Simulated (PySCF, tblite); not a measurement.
# C₆H₈O₃: a rotation path, then NMR shifts on frames

How do NMR shifts of C₆H₈O₃ (`C=C(OCC)C(=O)C=O`) change as the atoms move?

Programs: tblite 0.8.0 and PySCF 2.14.0, with density-fitted response routines of our own. Each step states its level of theory. These are calculated values for one molecule in the gas phase, unless marked as measured. Atoms are numbered from 0 throughout.

## 1. The starting structure

17 atoms, charge 0, multiplicity 1; geometry from: GFN2-xTB.

Bonds of the start (Å): C0–C1 1.34, C1–O2 1.35, O2–C3 1.42, C3–C4 1.52, C1–C5 1.49, C5–O6 1.21, C5–C7 1.52, C7–O8 1.19, C0–H9 1.07, C0–H10 1.07, C3–H11 1.10, C3–H12 1.10, C4–H13 1.09, C4–H14 1.09, C4–H15 1.09, C7–H16 1.11.

## 2. The rotation path with GFN2-xTB

The job: settings as JSON, then the geometry in Å.

```
{"job": {"kind": "neb", "xc": "GFN2-xTB", "basis": "xTB", "atoms": [5, 1, 2, 3], "turn": 180}, "charge": 0, "multiplicity": 1}
C      0.460314     1.778337    -0.955808
C      0.760954     0.650813    -0.305189
O     -0.066032    -0.155708     0.402062
C     -1.446424     0.170212     0.436542
C     -2.154220    -0.902581     1.246328
C      2.153476     0.122642    -0.324379
O      3.104100     0.722155    -0.760097
C      2.253215    -1.253787     0.312592
O      2.063069    -2.298327    -0.233026
H      1.249497     2.297864    -1.468004
H     -0.526679     2.199902    -1.003089
H     -1.580068     1.157206     0.899836
H     -1.840698     0.206279    -0.587604
H     -1.753836    -0.930035     2.255892
H     -3.218186    -0.690040     1.289912
H     -2.000437    -1.874468     0.785892
H      2.534958    -1.188434     1.384789
```

With the program's defaults for keys left out, this is: GFN2-xTB climbing-image nudged elastic band, gas phase.

Launch:

```console
> OMP_NUM_THREADS=1 python probes_run.py task.json out
```

This one command runs all jobs of the session in turn.

Standard output:

```text
image   E - E0 / eV
  0       0.0000
  1       0.0468
  2       0.1496
  3       0.2167
  4       0.2718
  5       0.2910
  6       0.2867
  7       0.2650
  8       0.1901
```

The final band, with the dihedral C5–C1–O2–C3:

| image | dihedral (°) | energy (eV) | energy (kcal/mol) |
| --- | --- | --- | --- |
| 0 | -176 | 0.000 | 0.0 |
| 1 | -157 | 0.047 | 1.1 |
| 2 | -132 | 0.150 | 3.4 |
| 3 | -104 | 0.217 | 5.0 |
| 4 | -75 | 0.272 | 6.3 |
| 5 | -50 | 0.291 | 6.7 |
| 6 | -30 | 0.287 | 6.6 |
| 7 | 0 | 0.265 | 6.1 |
| 8 | 20 | 0.190 | 4.4 |

## 3. NMR shieldings: image 0, PBE0/pcSseg-1

The job: settings as JSON, then the geometry in Å.

```
{"job": {"kind": "nmr", "xc": "PBE0", "basis": "pcSseg-1", "pop": false}, "charge": 0, "multiplicity": 1}
C      0.460300     1.778300    -0.955800
C      0.761000     0.650800    -0.305200
O     -0.066000    -0.155700     0.402100
C     -1.446400     0.170200     0.436500
C     -2.154200    -0.902600     1.246300
C      2.153500     0.122600    -0.324400
O      3.104100     0.722200    -0.760100
C      2.253200    -1.253800     0.312600
O      2.063100    -2.298300    -0.233000
H      1.249500     2.297900    -1.468000
H     -0.526700     2.199900    -1.003100
H     -1.580100     1.157200     0.899800
H     -1.840700     0.206300    -0.587600
H     -1.753800    -0.930000     2.255900
H     -3.218200    -0.690000     1.289900
H     -2.000400    -1.874500     0.785900
H      2.535000    -1.188400     1.384800
```

Level: GIAO PBE0/pcSseg-1 NMR shielding, non-relativistic, gas phase.

Standard output:

```text
coarse grid: 14736 points
cycle   1  E = -458.1508087270  dE =  1.532e+00  |g| = 1.152e+00  |ddm| = 3.732e+00
cycle   2  E = -457.1927454280  dE =  9.581e-01  |g| = 2.529e+00  |ddm| = 3.151e+00
cycle   3  E = -458.4004197024  dE = -1.208e+00  |g| = 2.142e-01  |ddm| = 2.412e+00
cycle   4  E = -458.4070899891  dE = -6.670e-03  |g| = 1.323e-01  |ddm| = 2.783e-01
cycle   5  E = -458.4099354268  dE = -2.845e-03  |g| = 4.021e-02  |ddm| = 1.210e-01
cycle   6  E = -458.4102501937  dE = -3.148e-04  |g| = 1.100e-02  |ddm| = 3.376e-02
cycle   7  E = -458.4102752985  dE = -2.510e-05  |g| = 3.935e-03  |ddm| = 1.051e-02
cycle   8  E = -458.4102784160  dE = -3.118e-06  |g| = 9.519e-04  |ddm| = 3.443e-03
final grid: 143848 points
cycle   9  E = -458.4964563631  dE = -1.340e-05  |g| = 1.788e-02  |ddm| = 3.356e-02
cycle  10  E = -458.4962957537  dE =  1.606e-04  |g| = 3.451e-02  |ddm| = 3.585e-02
cycle  11  E = -458.4965141884  dE = -2.184e-04  |g| = 3.463e-03  |ddm| = 2.563e-02
cycle  12  E = -458.4965165115  dE = -2.323e-06  |g| = 5.882e-04  |ddm| = 2.480e-03
cycle  13  E = -458.4965165705  dE = -5.901e-08  |g| = 2.459e-04  |ddm| = 7.206e-04
cycle  14  E = -458.4965165836  dE = -1.304e-08  |g| = 5.634e-05  |ddm| = 2.395e-04
cycle  15  E = -458.4965165843  dE = -7.079e-10  |g| = 1.936e-05  |ddm| = 5.388e-05
converged SCF energy = -458.4965165843

GIAO shielding tensors (ppm)
atom      isotropic    diamagn.    paramagn.     s11        s22        s33       span
  0 C       87.143     257.730    -170.588     -2.058     79.505    183.980    186.037
  1 C       21.452     255.379    -233.927    -79.243     48.926     94.673    173.916
  2 O      193.207     405.629    -212.422     89.160    225.731    264.730    175.571
  3 C      119.783     248.004    -128.221     94.514    103.449    161.386     66.872
  4 C      170.014     246.755     -76.741    155.113    169.582    185.346     30.232
  5 C      -11.324     253.613    -264.938    -98.369    -20.945     85.342    183.711
  6 O     -288.863     395.710    -684.573   -840.418   -387.490    361.320   1201.738
  7 C      -19.203     249.442    -268.645   -108.530    -37.341     88.262    196.792
  8 O     -380.548     397.475    -778.023  -1063.843   -464.480    386.681   1450.524
  9 H       25.868      31.311      -5.443     23.879     25.461     28.264      4.385
 10 H       27.033      32.890      -5.857     24.820     25.096     31.182      6.362
 11 H       27.786      32.104      -4.318     23.420     28.130     31.808      8.387
 12 H       27.898      32.801      -4.903     23.818     27.996     31.879      8.062
 13 H       30.119      29.690       0.429     26.422     28.205     35.730      9.308
 14 H       30.529      27.611       2.918     26.353     27.784     37.450     11.096
 15 H       30.033      30.137      -0.104     26.064     28.290     35.745      9.681
 16 H       21.491      27.492      -6.001     18.292     22.047     24.135      5.843
```

It took 28 s on 1 thread of Arm Neoverse V2, shared host; peak memory 0.85 GiB.

The references, computed at this level on geometries of the same kind, shield at (ppm): 1H TMS 31.72, 13C TMS 186.9, 17O H2O 336.1. Their shielding less the atom's gives the shift. The references are single molecules in the gas phase, so shifts against H2O, NH3, PH3, H3PO4 or CFCl3 are not on the usual liquid scales and can be off by tens of ppm. Each atom is listed at this fixed geometry, with no averaging over motion; a spectrum would average atoms that exchange fast.

| atoms | environment | σ (ppm) | δ (ppm) |
| --- | --- | --- | --- |
| C7 | aldehyde carbonyl carbon | -19.2 | 206.1 |
| C5 | ketone carbonyl carbon | -11.3 | 198.2 |
| C1 | alkene carbon bearing oxygen | 21.5 | 165.5 |
| C0 | β carbon of a C=C–C=O unit | 87.1 | 99.8 |
| C3 | sp3 CH2 bonded to O | 119.8 | 67.1 |
| C4 | methyl carbon | 170.0 | 16.9 |
| H16 | hydrogen on an aldehyde carbonyl carbon | 21.49 | 10.23 |
| H9 | hydrogen on a β carbon of a C=C–C=O unit | 25.87 | 5.85 |
| H10 | hydrogen on a β carbon of a C=C–C=O unit | 27.03 | 4.68 |
| H11 | hydrogen on an sp3 CH2 bonded to O | 27.79 | 3.93 |
| H12 | hydrogen on an sp3 CH2 bonded to O | 27.90 | 3.82 |
| H15 | hydrogen on a methyl carbon | 30.03 | 1.68 |
| H13 | hydrogen on a methyl carbon | 30.12 | 1.60 |
| H14 | hydrogen on a methyl carbon | 30.53 | 1.19 |
| O8 | aldehyde oxygen | -380.5 | 716.6 |
| O6 | ketone oxygen | -288.9 | 624.9 |
| O2 | ether oxygen | 193.2 | 142.9 |

Orbitals, density, ELF and potential are computed afterwards from the orbital file.

Frontier orbitals at PBE0/pcSseg-1, with the share of their density that lies nearest to each atom:

| orbital | energy (eV) | lies on |
| --- | --- | --- |
| HOMO | -7.18 | O8 37 %; O6 27 %; H16 11 % |
| LUMO | -2.08 | C5 31 %; O6 24 %; C0 16 % |

ELF in a plane through or near 11 of the atoms.

Ten even steps from '0' (0.00) to '9' (1.00):
```
0000000000000000000000000000
0000000000000000000000000000
0000000000000000000000000000
0000000032005872000000000000
0000000899649996000000000000
0000000999959993000000000000
0000000499585860010000000000
0000145002577301563000000000
0001488612433313323118960000
0002684757924868318679994000
0002797824855627479379995000
0001576368602896025128861000
0000010274530252016751100000
0000000445152000002220000000
0000000354431000000000000000
0000000011110000000000000000
0000000000000000000000000000
0000000000000000000000000000
0000000000000000000000000000
0000000000000000000000000000
```
The map spans 12.1 Å across and 10.3 Å up, centred on the molecule. Atoms in the plane (x, y in Å): C0 (-1.1, 1.9), C1 (-1.0, 0.5), O2 (0.2, -0.2), C3 (1.4, 0.5), C4 (2.5, -0.6), C5 (-2.2, -0.3), O6 (-3.3, 0.1), C7 (-1.9, -1.8), H9 (-2.1, 2.3), H10 (-0.2, 2.5), H14 (3.5, -0.1).

log10 of the density (e/Å³) in the same plane.

Ten even steps from ' ' (-4.0) to '@' (1.4):
```
                                                        
                        ....                            
              ....::::::::::::..                        
            ..::--============--::                      
          ..::==++**********++==--::....                
          ..--++**##########**++==----::..              
        ::----++**##%%@@%%##**++++++==--::....          
      ::====++++++**##%%##**++++******++==--::::..      
    ::--++**####****##%%####****##%%##**++++==--::..    
    ::==**##@@%%######%%##%%%%%%%%%%########**++--..    
    ::==**##%%%%@@@@######%%@@%%######%%##%%**++--::    
    ::--++****########****######****##%%##**++==--..    
      ::--====**##%%##**++++++++==++**##**++==--::..    
        ..--==**##@@%%**++==------==++++++==--::..      
        ..::--++**####**++==::::::----==----::..        
          ..--==++**++++==--::  ....::::::..            
            ..--========--::                            
              ..::::::::..                              
                                                        
                                                        
```
The map spans 12.1 Å across and 10.3 Å up, centred on the molecule. Atoms in the plane (x, y in Å): C0 (-1.1, 1.9), C1 (-1.0, 0.5), O2 (0.2, -0.2), C3 (1.4, 0.5), C4 (2.5, -0.6), C5 (-2.2, -0.3), O6 (-3.3, 0.1), C7 (-1.9, -1.8), H9 (-2.1, 2.3), H10 (-0.2, 2.5), H14 (3.5, -0.1).

On the surface of density 0.002 e/bohr³ the electrostatic potential runs from -1.44 V near O8 to 1.32 V near H16.

## 4. Shielding tensors: image 2, PBE0/pcSseg-1

The job: settings as JSON, then the geometry in Å.

```
{"job": {"kind": "nmr", "xc": "PBE0", "basis": "pcSseg-1", "pop": false}, "charge": 0, "multiplicity": 1}
C      0.570700     2.025700    -0.712700
C      0.808500     0.839300    -0.152000
O     -0.015700     0.114900     0.660000
C     -1.377000    -0.041800     0.274300
C     -2.061000    -0.869800     1.347800
C      2.084900     0.113200    -0.400700
O      3.058300     0.567100    -0.945200
C      1.981400    -1.303000     0.149100
O      1.491800    -2.239800    -0.408400
H      1.342500     2.478400    -1.308900
H     -0.352800     2.564000    -0.594700
H     -1.868900     0.930300     0.160200
H     -1.405000    -0.567500    -0.689600
H     -2.084300    -0.323100     2.286200
H     -3.076500    -1.103600     1.042800
H     -1.511800    -1.795200     1.497600
H      2.407900    -1.377300     1.170900
```

Level: GIAO PBE0/pcSseg-1 NMR shielding, non-relativistic, gas phase.

Standard output:

```text
coarse grid: 14736 points
cycle   1  E = -458.1463315904  dE =  1.516e+00  |g| = 1.153e+00  |ddm| = 3.732e+00
cycle   2  E = -457.1928811189  dE =  9.535e-01  |g| = 2.526e+00  |ddm| = 3.070e+00
cycle   3  E = -458.3944213417  dE = -1.202e+00  |g| = 2.215e-01  |ddm| = 2.344e+00
cycle   4  E = -458.4015867925  dE = -7.165e-03  |g| = 1.346e-01  |ddm| = 2.898e-01
cycle   5  E = -458.4045844468  dE = -2.998e-03  |g| = 3.702e-02  |ddm| = 1.242e-01
cycle   6  E = -458.4048532846  dE = -2.688e-04  |g| = 1.053e-02  |ddm| = 3.193e-02
cycle   7  E = -458.4048759572  dE = -2.267e-05  |g| = 3.942e-03  |ddm| = 9.971e-03
cycle   8  E = -458.4048790732  dE = -3.116e-06  |g| = 9.477e-04  |ddm| = 3.398e-03
final grid: 143848 points
cycle   9  E = -458.4905760243  dE = -5.649e-06  |g| = 1.784e-02  |ddm| = 2.786e-02
cycle  10  E = -458.4904182026  dE =  1.578e-04  |g| = 3.430e-02  |ddm| = 3.534e-02
cycle  11  E = -458.4906330401  dE = -2.148e-04  |g| = 3.610e-03  |ddm| = 2.511e-02
cycle  12  E = -458.4906355168  dE = -2.477e-06  |g| = 5.683e-04  |ddm| = 2.557e-03
cycle  13  E = -458.4906355767  dE = -5.999e-08  |g| = 2.013e-04  |ddm| = 6.838e-04
cycle  14  E = -458.4906355856  dE = -8.876e-09  |g| = 5.475e-05  |ddm| = 1.984e-04
cycle  15  E = -458.4906355863  dE = -6.586e-10  |g| = 1.823e-05  |ddm| = 5.158e-05
converged SCF energy = -458.4906355863

GIAO shielding tensors (ppm)
atom      isotropic    diamagn.    paramagn.     s11        s22        s33       span
  0 C       75.229     256.315    -181.086    -31.246     73.753    183.179    214.424
  1 C       19.486     254.650    -235.164    -82.458     48.518     92.400    174.858
  2 O      222.281     404.709    -182.429    121.484    260.540    284.818    163.333
  3 C      116.621     247.487    -130.866     79.234    104.843    165.786     86.552
  4 C      169.544     247.632     -78.088    154.088    168.903    185.641     31.554
  5 C      -12.461     255.146    -267.607    -97.313    -22.433     82.364    179.677
  6 O     -288.846     396.269    -685.115   -836.073   -385.001    354.537   1190.610
  7 C      -22.456     249.627    -272.083   -111.450    -44.225     88.306    199.755
  8 O     -359.340     399.631    -758.972  -1020.942   -445.853    388.774   1409.716
  9 H       25.406      30.708      -5.302     23.428     24.709     28.080      4.652
 10 H       26.443      32.203      -5.760     23.856     24.707     30.765      6.910
 11 H       27.528      32.553      -5.024     22.413     28.899     31.273      8.860
 12 H       27.904      32.920      -5.016     24.298     27.329     32.084      7.786
 13 H       30.149      29.522       0.627     26.486     28.179     35.781      9.296
 14 H       30.639      28.065       2.574     26.888     27.529     37.501     10.613
 15 H       30.139      30.491      -0.352     25.822     29.086     35.509      9.687
 16 H       21.398      27.728      -6.330     18.124     21.792     24.278      6.154
```

Run time: 21 s. Hardware: 1 thread of Arm Neoverse V2, shared host; peak memory 0.84 GiB.

In short: δ C7 209.4, C5 199.4, C1 167.4, C0 111.7, H16 10.32, H9 6.31 ppm.

(Part 1 of 2 ends here.)
